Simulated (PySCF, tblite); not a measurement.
# C₆H₁₀O₂: Lewis adducts, NMR shifts, part 3 of 4

tblite 0.8.0 and PySCF 2.14.0. Atoms count from 0. Earlier steps stand in the parts before.

### 13 Single point (C₆H₁₁O₃−): wB97X-D3(BJ)/ma-def2-SVP

Geometry: PBE0-D3(BJ)/ma-def2-SVP.

What the job is given:

```
{"job": {"kind": "sp", "xc": "wB97X", "basis": "ma-def2-SVP", "d3": "d3bj", "grid": 2}, "charge": -1, "multiplicity": 1}
C     -2.777816     0.283928     0.308706
C     -1.515244     0.080744    -0.101821
C     -1.137645    -1.037079    -1.021503
C     -0.384718     0.979376     0.328747
O      0.721270     0.249501     0.740559
C      2.007306     0.677593     0.104044
C      3.043875    -0.042632     0.975792
O      2.134186     1.942871    -0.040518
H     -3.606197    -0.341415    -0.041010
H     -3.020819     1.091250     1.007456
H     -2.015821    -1.611057    -1.355815
H     -0.424874    -1.702856    -0.511613
H     -0.582605    -0.651819    -1.891057
H     -0.094197     1.639966    -0.514873
H     -0.742492     1.657195     1.130272
H      2.858250    -1.127473     1.014246
H      4.043215     0.140970     0.553718
H      3.001457     0.369330     1.994789
O      2.003346    -0.004390    -1.200188
H      2.139707     0.756841    -1.776131
```

The log of the run:

```text
coarse grid: 16600 points
cycle   1  E = -460.4434652280  dE =  1.296e+00  |g| = 1.132e+00  |ddm| = 5.489e+00
cycle   2  E = -460.4280267474  dE =  1.544e-02  |g| = 1.254e+00  |ddm| = 4.218e+00
cycle   3  E = -460.7089485517  dE = -2.809e-01  |g| = 1.011e-01  |ddm| = 2.679e+00
cycle   4  E = -460.7103824702  dE = -1.434e-03  |g| = 6.469e-02  |ddm| = 2.429e-01
cycle   5  E = -460.7111868271  dE = -8.044e-04  |g| = 1.235e-02  |ddm| = 1.159e-01
cycle   6  E = -460.7112222271  dE = -3.540e-05  |g| = 3.243e-03  |ddm| = 3.162e-02
cycle   7  E = -460.7112256228  dE = -3.396e-06  |g| = 8.663e-04  |ddm| = 1.158e-02
final grid: 159968 points
cycle   8  E = -460.7977298135  dE = -3.888e-05  |g| = 8.433e-03  |ddm| = 6.501e-02
cycle   9  E = -460.7977292952  dE =  5.183e-07  |g| = 9.039e-03  |ddm| = 2.043e-02
cycle  10  E = -460.7977435537  dE = -1.426e-05  |g| = 3.546e-04  |ddm| = 9.522e-03
cycle  11  E = -460.7977435921  dE = -3.832e-08  |g| = 2.664e-04  |ddm| = 1.557e-03
cycle  12  E = -460.7977436085  dE = -1.647e-08  |g| = 6.230e-05  |ddm| = 6.854e-04
cycle  13  E = -460.7977436097  dE = -1.190e-09  |g| = 2.237e-05  |ddm| = 2.561e-04
converged SCF energy = -460.7977436097
```

It took 16 s on 1 thread of AMD EPYC 7R43, shared host; peak memory 1 GiB.

### 14 Lewis adducts: wB97X-D3(BJ)/ma-def2-SVP

This step combines the energies above: geometries from PBE0-D3(BJ)/ma-def2-SVP, zero-point and thermal terms from GFN2-xTB.

What the job is given:

```
{"job": {"kind": "la", "atoms": [5], "partners": ["H-", "OH-"], "geom": {"xc": "PBE0", "basis": "ma-def2-SVP", "d3": "d3bj", "grid": 1}, "level": {"xc": "wB97X", "basis": "ma-def2-SVP", "d3": "d3bj"}}, "charge": 0, "multiplicity": 1}
C     -2.232200     0.807109     0.324937
C     -1.372136     0.120304    -0.435300
C     -1.581792    -1.306882    -0.840676
C     -0.117614     0.775635    -0.943693
O      1.053441     0.098772    -0.473782
C      1.567087     0.505284     0.698739
C      2.725762    -0.354896     1.107364
O      1.134893     1.435464     1.328814
H     -3.161975     0.356485     0.683477
H     -2.028756     1.839701     0.619590
H     -2.510469    -1.716185    -0.420159
H     -0.741364    -1.936116    -0.506290
H     -1.626966    -1.401687    -1.938899
H     -0.059742     0.701573    -2.040363
H     -0.074499     1.831530    -0.644607
H      3.384857    -0.555960     0.252333
H      3.278962     0.132340     1.918069
H      2.342172    -1.322880     1.464608
```

Output (the driver's rows laid out field by field):

```text
Lewis adducts, wB97X-D3(BJ)/ma-def2-SVP // PBE0-D3(BJ)/ma-def2-SVP

row 1
  formula                 C6H11O2
  charge                  -1
  multiplicity            1
  smiles                  C=C(C)CO[C@H](C)[O-]
  kept                    yes
  pieces                  1
  point_group             C1
  partner                 H-
  start_atom              5
  bound_to                5 C 1.131
  nearest                 5 C 1.131
  parent_bonds_kept       yes
  electronic              153.94
  enthalpy                140.86
  free_energy             107.34
  partner_charge          0.024

row 2
  formula                 C6H11O3
  charge                  -1
  multiplicity            1
  smiles                  C=C(C)CO[C@](C)([O-])O
  kept                    yes
  pieces                  1
  point_group             C1
  partner                 OH-
  start_atom              5
  bound_to                5 C 1.472
  nearest                 5 C 1.472
  parent_bonds_kept       yes
  electronic              156.83
  enthalpy                152.12
  free_energy             109.39
  partner_charge          -0.334
```

It took 9.2 min on 1 thread of AMD EPYC 7R43, shared host.

Some single points behind these values are not shown above.

Energy given off on binding (kJ/mol, gas phase, 298 K for the thermal columns):

| partner | nearest atom | electronic | enthalpy | free energy |
| --- | --- | --- | --- | --- |
| H- | C5, 1.13 Å | 153.9 | 140.9 | 107.3 |
| OH- | C5, 1.47 Å | 156.8 | 152.1 | 109.4 |

### 15 NMR shifts: GIAO PBE0/pcSseg-1

The job, as its differences from that of step 14:

```diff
@@ -1,2 +1,2 @@
-{"job": {"kind": "la", "atoms": [5], "partners": ["H-", "OH-"], "geom": {"xc": "PBE0", "basis": "ma-def2-SVP", "d3": "d3bj", "grid": 1}, "level": {"xc": "wB97X", "basis": "ma-def2-SVP", "d3": "d3bj"}}, "charge": 0, "multiplicity": 1}
+{"job": {"kind": "nmr", "xc": "PBE0", "basis": "pcSseg-1", "pop": false}, "charge": 0, "multiplicity": 1}
 C     -2.232200     0.807109     0.324937
```

Level: GIAO PBE0/pcSseg-1 NMR shielding, non-relativistic, gas phase.

The log of the run:

```text
coarse grid: 14888 points
cycle   1  E = -384.3855417918  dE =  1.053e+00  |g| = 9.064e-01  |ddm| = 3.678e+00
cycle   2  E = -384.0728096562  dE =  3.127e-01  |g| = 1.587e+00  |ddm| = 1.666e+00
cycle   3  E = -384.5295665703  dE = -4.568e-01  |g| = 2.879e-01  |ddm| = 1.224e+00
cycle   4  E = -384.5448931325  dE = -1.533e-02  |g| = 8.175e-02  |ddm| = 2.342e-01
cycle   5  E = -384.5458677697  dE = -9.746e-04  |g| = 2.830e-02  |ddm| = 5.752e-02
cycle   6  E = -384.5460382880  dE = -1.705e-04  |g| = 5.396e-03  |ddm| = 2.204e-02
cycle   7  E = -384.5460439344  dE = -5.646e-06  |g| = 2.363e-03  |ddm| = 5.877e-03
final grid: 143384 points
cycle   8  E = -384.6150140075  dE = -2.792e-05  |g| = 1.349e-02  |ddm| = 3.099e-02
cycle   9  E = -384.6149692737  dE =  4.473e-05  |g| = 2.067e-02  |ddm| = 2.087e-02
cycle  10  E = -384.6150485121  dE = -7.924e-05  |g| = 2.224e-03  |ddm| = 1.282e-02
cycle  11  E = -384.6150494709  dE = -9.588e-07  |g| = 4.618e-04  |ddm| = 1.600e-03
cycle  12  E = -384.6150495037  dE = -3.281e-08  |g| = 1.790e-04  |ddm| = 4.072e-04
cycle  13  E = -384.6150495097  dE = -5.980e-09  |g| = 4.691e-05  |ddm| = 1.623e-04
cycle  14  E = -384.6150495102  dE = -4.809e-10  |g| = 1.542e-05  |ddm| = 4.774e-05
converged SCF energy = -384.6150495102

GIAO shielding tensors (ppm)
atom      isotropic    diamagn.    paramagn.     s11        s22        s33       span
  0 C       57.588     253.551    -195.963    -47.943     79.837    140.871    188.814
  1 C       35.565     263.078    -227.512    -86.839     35.741    157.794    244.633
  2 C      162.071     246.652     -84.582    145.849    155.335    185.028     39.179
  3 C      115.555     247.298    -131.743     86.688    117.967    142.009     55.321
  4 O      121.460     404.835    -283.374    -55.465    195.564    224.283    279.748
  5 C       10.816     250.965    -240.149    -93.146     52.982     72.612    165.758
  6 C      162.323     248.629     -86.307    140.298    154.681    191.990     51.693
  7 O     -117.015     404.757    -521.772   -414.812   -233.962    297.731    712.543
  8 H       25.930      30.668      -4.738     23.022     24.943     29.825      6.803
  9 H       25.777      31.949      -6.171     22.319     24.871     30.142      7.823
 10 H       29.533      29.802      -0.269     25.710     28.127     34.762      9.053
 11 H       29.130      31.322      -2.191     24.408     29.293     33.690      9.282
 12 H       29.575      28.714       0.861     26.087     27.402     35.237      9.150
 13 H       27.591      31.153      -3.561     23.994     26.931     31.849      7.855
 14 H       26.124      33.262      -7.139     23.336     26.293     28.742      5.407
 15 H       29.239      28.036       1.203     25.290     28.615     33.811      8.521
 16 H       29.538      26.783       2.755     25.386     27.969     35.258      9.872
 17 H       29.135      29.399      -0.264     25.608     28.270     33.527      7.919
```

Wall time 20 s (1 thread of AMD EPYC 7R43, shared host); peak memory 1.1 GiB.

No reference compound was run at this level, so shieldings alone are listed. Atoms listed in one row are averaged.

| atoms | environment | σ (ppm) |
| --- | --- | --- |
| C5 | ester carbonyl carbon | 10.8 |
| C1 | fully substituted alkene carbon | 35.6 |
| C0 | terminal =CH2 carbon | 57.6 |
| C3 | allylic sp3 CH2 bonded to O | 115.6 |
| C2 | allylic methyl carbon | 162.1 |
| C6 | methyl carbon α to a carbonyl | 162.3 |
| H9 | hydrogen on a terminal =CH2 carbon | 25.78 |
| H8 | hydrogen on a terminal =CH2 carbon | 25.93 |
| H13, H14 | hydrogen on an allylic sp3 CH2 bonded to O | 26.86 |
| H15, H16, H17 | hydrogen on a methyl carbon α to a carbonyl | 29.30 |
| H10, H11, H12 | hydrogen on an allylic methyl carbon | 29.41 |
| O7 | ester carbonyl oxygen | -117.0 |
| O4 | ester alkoxy oxygen | 121.5 |

### 16 NMR shifts (C₆H₁₁O₂−): GIAO PBE0/pcSseg-1

What the job is given:

```
{"job": {"kind": "nmr", "xc": "PBE0", "basis": "pcSseg-1", "pop": false}, "charge": -1, "multiplicity": 1}
C     -2.072031     0.615580     0.430526
C     -1.153586     0.194215    -0.450335
C     -1.219812    -1.151770    -1.102978
C      0.027691     1.056535    -0.856485
O      1.235029     0.387357    -0.839721
C      2.077654     0.650241     0.469646
C      1.810417    -0.604110     1.324542
O      1.828728     1.774124     1.030959
H     -2.935893    -0.001317     0.705309
H     -1.967847     1.586788     0.924318
H     -2.064671    -1.756163    -0.736865
H     -0.274163    -1.686124    -0.919240
H     -1.306023    -1.048198    -2.199602
H     -0.170816     1.411739    -1.894247
H      0.087716     1.944509    -0.195100
H      1.982314    -1.537081     0.758797
H      2.480832    -0.588832     2.201418
H      0.769822    -0.584839     1.688379
H      3.097763     0.535946    -0.006027
```

With the program's defaults for keys left out, this is: GIAO PBE0/pcSseg-1 NMR shielding, non-relativistic, gas phase.

The log of the run:

```text
coarse grid: 15512 points
cycle   1  E = -384.8827994451  dE =  8.196e-01  |g| = 1.077e+00  |ddm| = 3.744e+00
cycle   2  E = -383.1946702308  dE =  1.688e+00  |g| = 2.605e+00  |ddm| = 1.145e+01
cycle   3  E = -385.0465579901  dE = -1.852e+00  |g| = 5.848e-01  |ddm| = 1.123e+01
cycle   4  E = -385.1192667657  dE = -7.271e-02  |g| = 1.947e-01  |ddm| = 7.688e-01
cycle   5  E = -385.1240452923  dE = -4.779e-03  |g| = 1.059e-01  |ddm| = 3.172e-01
cycle   6  E = -385.1262892846  dE = -2.244e-03  |g| = 2.056e-02  |ddm| = 1.189e-01
cycle   7  E = -385.1263752682  dE = -8.598e-05  |g| = 6.355e-03  |ddm| = 2.498e-02
cycle   8  E = -385.1263841933  dE = -8.925e-06  |g| = 2.333e-03  |ddm| = 7.511e-03
final grid: 148760 points
cycle   9  E = -385.1963132525  dE = -2.349e-05  |g| = 1.472e-02  |ddm| = 3.230e-02
cycle  10  E = -385.1962507699  dE =  6.248e-05  |g| = 2.306e-02  |ddm| = 3.142e-02
cycle  11  E = -385.1963568037  dE = -1.060e-04  |g| = 1.952e-03  |ddm| = 2.072e-02
cycle  12  E = -385.1963576622  dE = -8.586e-07  |g| = 3.473e-04  |ddm| = 1.966e-03
cycle  13  E = -385.1963576775  dE = -1.533e-08  |g| = 2.174e-04  |ddm| = 5.596e-04
cycle  14  E = -385.1963576872  dE = -9.705e-09  |g| = 2.903e-05  |ddm| = 2.312e-04
cycle  15  E = -385.1963576874  dE = -1.110e-10  |g| = 1.909e-05  |ddm| = 5.023e-05
converged SCF energy = -385.1963576874

GIAO shielding tensors (ppm)
atom      isotropic    diamagn.    paramagn.     s11        s22        s33       span
  0 C       77.260     254.165    -176.906    -22.001    111.278    142.502    164.503
  1 C       12.794     261.679    -248.885   -115.850     -1.917    156.149    271.999
  2 C      160.568     247.451     -86.882    144.552    155.413    181.739     37.187
  3 C      124.699     241.184    -116.485     92.617    131.256    150.223     57.605
  4 O      206.235     403.429    -197.194    121.997    206.075    290.633    168.636
  5 C       72.683     233.293    -160.610     24.972     83.590    109.486     84.514
  6 C      150.170     250.804    -100.634    128.771    139.112    182.625     53.854
  7 O      155.823     402.832    -247.009     -2.951    184.156    286.266    289.217
  8 H       26.967      31.523      -4.556     24.120     25.734     31.047      6.927
  9 H       26.519      32.055      -5.537     23.840     25.313     30.404      6.564
 10 H       30.282      30.781      -0.500     26.996     29.113     34.736      7.740
 11 H       28.342      31.146      -2.804     23.349     29.140     32.536      9.187
 12 H       29.871      29.441       0.430     26.572     27.750     35.291      8.719
 13 H       28.595      29.955      -1.360     23.350     27.852     34.583     11.233
 14 H       25.589      30.730      -5.141     22.888     26.208     27.671      4.782
 15 H       30.405      32.183      -1.778     26.855     29.942     34.416      7.561
 16 H       30.874      30.226       0.648     27.537     29.071     36.014      8.477
 17 H       30.744      32.932      -2.188     27.442     31.918     32.873      5.431
 18 H       24.488      28.117      -3.629     20.986     22.838     29.639      8.653
```

Run time: 22 s. Hardware: 1 thread of AMD EPYC 7R43, shared host; peak memory 1 GiB.

No reference compound was run at this level, so shieldings alone are listed. Atoms listed in one row are averaged.

| atoms | environment | σ (ppm) |
| --- | --- | --- |
| C1 | carbon bonded to 3 C | 12.8 |
| C5 | carbon bonded to C, 2 O, H | 72.7 |
| C0 | carbon bonded to C, 2 H | 77.3 |
| C3 | carbon bonded to C, O, 2 H | 124.7 |
| C6 | carbon bonded to C, 3 H | 150.2 |
| C2 | carbon bonded to C, 3 H | 160.6 |
| H18 | hydrogen on a carbon bonded to C, 2 O | 24.49 |
| H14 | hydrogen on a carbon bonded to C, O | 25.59 |
| H9 | hydrogen on a carbon bonded to C | 26.52 |
| H8 | hydrogen on a carbon bonded to C | 26.97 |
| H13 | hydrogen on a carbon bonded to C, O | 28.60 |
| H10, H11, H12 | hydrogen on a carbon bonded to C | 29.50 |
| H15, H16, H17 | hydrogen on a carbon bonded to C | 30.67 |
| O7 | oxygen bonded to C | 155.8 |
| O4 | oxygen bonded to 2 C | 206.2 |

### 17 NMR shifts (C₆H₁₁O₃−): GIAO PBE0/pcSseg-1

What the job is given:

```
{"job": {"kind": "nmr", "xc": "PBE0", "basis": "pcSseg-1", "pop": false}, "charge": -1, "multiplicity": 1}
C     -2.777816     0.283928     0.308706
C     -1.515244     0.080744    -0.101821
C     -1.137645    -1.037079    -1.021503
C     -0.384718     0.979376     0.328747
O      0.721270     0.249501     0.740559
C      2.007306     0.677593     0.104044
C      3.043875    -0.042632     0.975792
O      2.134186     1.942871    -0.040518
H     -3.606197    -0.341415    -0.041010
H     -3.020819     1.091250     1.007456
H     -2.015821    -1.611057    -1.355815
H     -0.424874    -1.702856    -0.511613
H     -0.582605    -0.651819    -1.891057
H     -0.094197     1.639966    -0.514873
H     -0.742492     1.657195     1.130272
H      2.858250    -1.127473     1.014246
H      4.043215     0.140970     0.553718
H      3.001457     0.369330     1.994789
O      2.003346    -0.004390    -1.200188
H      2.139707     0.756841    -1.776131
```

Method: GIAO PBE0/pcSseg-1 NMR shielding, non-relativistic, gas phase.

The log of the run:

```text
coarse grid: 16600 points
cycle   1  E = -459.9977586140  dE =  1.094e+00  |g| = 1.205e+00  |ddm| = 3.877e+00
cycle   2  E = -459.5579144677  dE =  4.398e-01  |g| = 1.905e+00  |ddm| = 3.548e+00
cycle   3  E = -460.2592476473  dE = -7.013e-01  |g| = 3.389e-01  |ddm| = 2.761e+00
cycle   4  E = -460.2817494483  dE = -2.250e-02  |g| = 9.325e-02  |ddm| = 3.782e-01
cycle   5  E = -460.2828612767  dE = -1.112e-03  |g| = 4.326e-02  |ddm| = 9.776e-02
cycle   6  E = -460.2832461900  dE = -3.849e-04  |g| = 7.543e-03  |ddm| = 4.204e-02
cycle   7  E = -460.2832559548  dE = -9.765e-06  |g| = 3.699e-03  |ddm| = 9.695e-03
cycle   8  E = -460.2832587717  dE = -2.817e-06  |g| = 7.567e-04  |ddm| = 3.833e-03
final grid: 159968 points
cycle   9  E = -460.3706882004  dE = -4.838e-05  |g| = 1.434e-02  |ddm| = 4.506e-02
cycle  10  E = -460.3706518616  dE =  3.634e-05  |g| = 2.018e-02  |ddm| = 2.518e-02
cycle  11  E = -460.3707279646  dE = -7.610e-05  |g| = 1.412e-03  |ddm| = 1.505e-02
cycle  12  E = -460.3707283791  dE = -4.145e-07  |g| = 3.104e-04  |ddm| = 1.360e-03
cycle  13  E = -460.3707283905  dE = -1.145e-08  |g| = 2.120e-04  |ddm| = 4.240e-04
cycle  14  E = -460.3707284000  dE = -9.457e-09  |g| = 2.500e-05  |ddm| = 1.958e-04
cycle  15  E = -460.3707284001  dE = -8.447e-11  |g| = 1.671e-05  |ddm| = 3.797e-05
converged SCF energy = -460.3707284001

GIAO shielding tensors (ppm)
atom      isotropic    diamagn.    paramagn.     s11        s22        s33       span
  0 C       81.651     252.736    -171.085    -18.444    121.817    141.582    160.027
  1 C       11.174     260.684    -249.510   -116.314     -5.760    155.597    271.912
  2 C      159.460     246.399     -86.939    146.157    154.219    178.004     31.847
  3 C      119.535     242.371    -122.837     90.625    125.252    142.727     52.102
  4 O      193.391     403.601    -210.210    105.130    178.617    296.427    191.296
  5 C       66.287     230.611    -164.323     34.821     61.168    102.873     68.052
  6 C      152.085     247.909     -95.823    133.952    140.608    181.696     47.744
  7 O      171.294     401.616    -230.322    120.569    134.295    259.017    138.448
  8 H       27.021      30.918      -3.897     23.867     25.505     31.691      7.824
  9 H       26.737      31.966      -5.229     23.976     25.292     30.943      6.967
 10 H       30.377      30.440      -0.063     26.628     29.373     35.131      8.503
 11 H       28.498      30.899      -2.401     23.538     29.557     32.400      8.862
 12 H       29.114      30.390      -1.275     24.354     29.804     33.186      8.832
 13 H       26.240      31.351      -5.112     22.826     27.112     28.781      5.955
 14 H       28.079      32.495      -4.416     22.462     28.080     33.694     11.233
 15 H       29.832      31.007      -1.175     26.399     28.645     34.451      8.052
 16 H       30.409      28.607       1.802     27.625     28.561     35.041      7.416
 17 H       30.286      30.099       0.187     27.144     28.846     34.869      7.725
 18 O      151.592     392.513    -240.921     -1.808    153.313    303.271    305.079
 19 H       31.041      34.760      -3.719     27.418     28.416     37.288      9.869
```

Wall time 26 s (1 thread of AMD EPYC 7R43, shared host); peak memory 1.3 GiB.

No reference compound was run at this level, so shieldings alone are listed. Atoms listed in one row are averaged.

| atoms | environment | σ (ppm) |
| --- | --- | --- |
| C1 | carbon bonded to 3 C | 11.2 |
| C5 | carbon bonded to C, 3 O | 66.3 |
| C0 | carbon bonded to C, 2 H | 81.7 |
| C3 | carbon bonded to C, O, 2 H | 119.5 |
| C6 | carbon bonded to C, 3 H | 152.1 |
| C2 | carbon bonded to C, 3 H | 159.5 |
| H13 | hydrogen on a carbon bonded to C, O | 26.24 |
| H9 | hydrogen on a carbon bonded to C | 26.74 |
| H8 | hydrogen on a carbon bonded to C | 27.02 |
| H14 | hydrogen on a carbon bonded to C, O | 28.08 |
| H10, H11, H12 | hydrogen on a carbon bonded to C | 29.33 |
| H15, H16, H17 | hydrogen on a carbon bonded to C | 30.18 |
| H19 | hydrogen on an oxygen bonded to C | 31.04 |
| O18 | oxygen bonded to C, H | 151.6 |
| O7 | oxygen bonded to C | 171.3 |
| O4 | oxygen bonded to 2 C | 193.4 |

(Part 3 of 4 ends here.)
